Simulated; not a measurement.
**Pu⁴⁹⁺ in [Kr] 4d9: an all-electron calculation**

One table from this session's results is given with a row withheld; the runs are named, their logs left out.

Method: Dirac Kohn-Sham, PBEsol, spin-unpolarised, spherical densities, point nucleus; open shells fill j = l - 1/2 first. Code: a radial shooting solver on a logarithmic mesh, Libxc functionals.

**What is computed**

- element: plutonium (Z = 94)
- charge: +49
- electrons: 45
- configuration: [Kr] 4d9

Set-up of the first run:

Settings of this run:

```text
Z 94
configuration [Kr] 4d9 5s0 5p0
relativity Dirac
functional pbe_sol,pbe_sol
spin unpolarised
j_filling energy
nucleus point
c 137.035999084
```

The run is started by

```bash
$ python run_ks.py task.json out
```

The same process makes all the runs of this session.

One table of the session follows, with a row left open; its other results are not shown here.

Sizes of the orbitals, from the radial functions (bohr):

| level | <r> | outermost maximum (interpolated) | 90 % within | nodes |
| --- | --- | --- | --- | --- |
| 1s1/2 | 0.01320 | 0.00780 | 0.0245 | 0 |
| 2s1/2 | 0.05463 | 0.0469 | 0.0866 | 1 |
| 2p1/2 | 0.04413 | 0.0333 | 0.0749 | 0 |
| 2p3/2 | 0.05464 | 0.0425 | 0.0888 | 0 |
| 3s1/2 | 0.1414 | 0.132 | 0.209 | 2 |
| 3p1/2 | 0.1327 | 0.122 | 0.201 | 1 |
| 3p3/2 | 0.1509 | 0.140 | 0.226 | 1 |
| 3d3/2 | 0.1299 | 0.108 | 0.201 | 0 |
| 3d5/2 | 0.1352 | 0.112 | 0.208 | 0 |
| 4s1/2 | 0.2900 | 0.284 | 0.412 | 3 |
| 4p1/2 | 0.2857 | 0.279 | 0.411 | 2 |
| 4p3/2 | 0.3141 | 0.309 | 0.449 | 2 |
| 4d3/2 | ? | ? | ? | ? |
| 4d5/2 | 0.3097 | 0.300 | 0.451 | 1 |
| 5s1/2 | 0.5078 | 0.520 | 0.705 | 4 |
| 5p1/2 | 0.5094 | 0.521 | 0.712 | 3 |
| 5p3/2 | 0.5471 | 0.564 | 0.762 | 3 |

Estimate the missing values for 4d3/2.

**Answer.** <r>: 0.3020; outermost maximum (interpolated): 0.292; 90 % within: 0.441; nodes: 1. In the column «<r>» it lies between 4s1/2 (0.2900) and 4d5/2 (0.3097).

To keep in mind: Spin polarisation and multiplet splitting are left out.

Time and hardware: the run behind this took 0.15 s of wall time on one thread of Arm Neoverse N1. The host was shared, so the time is rough.
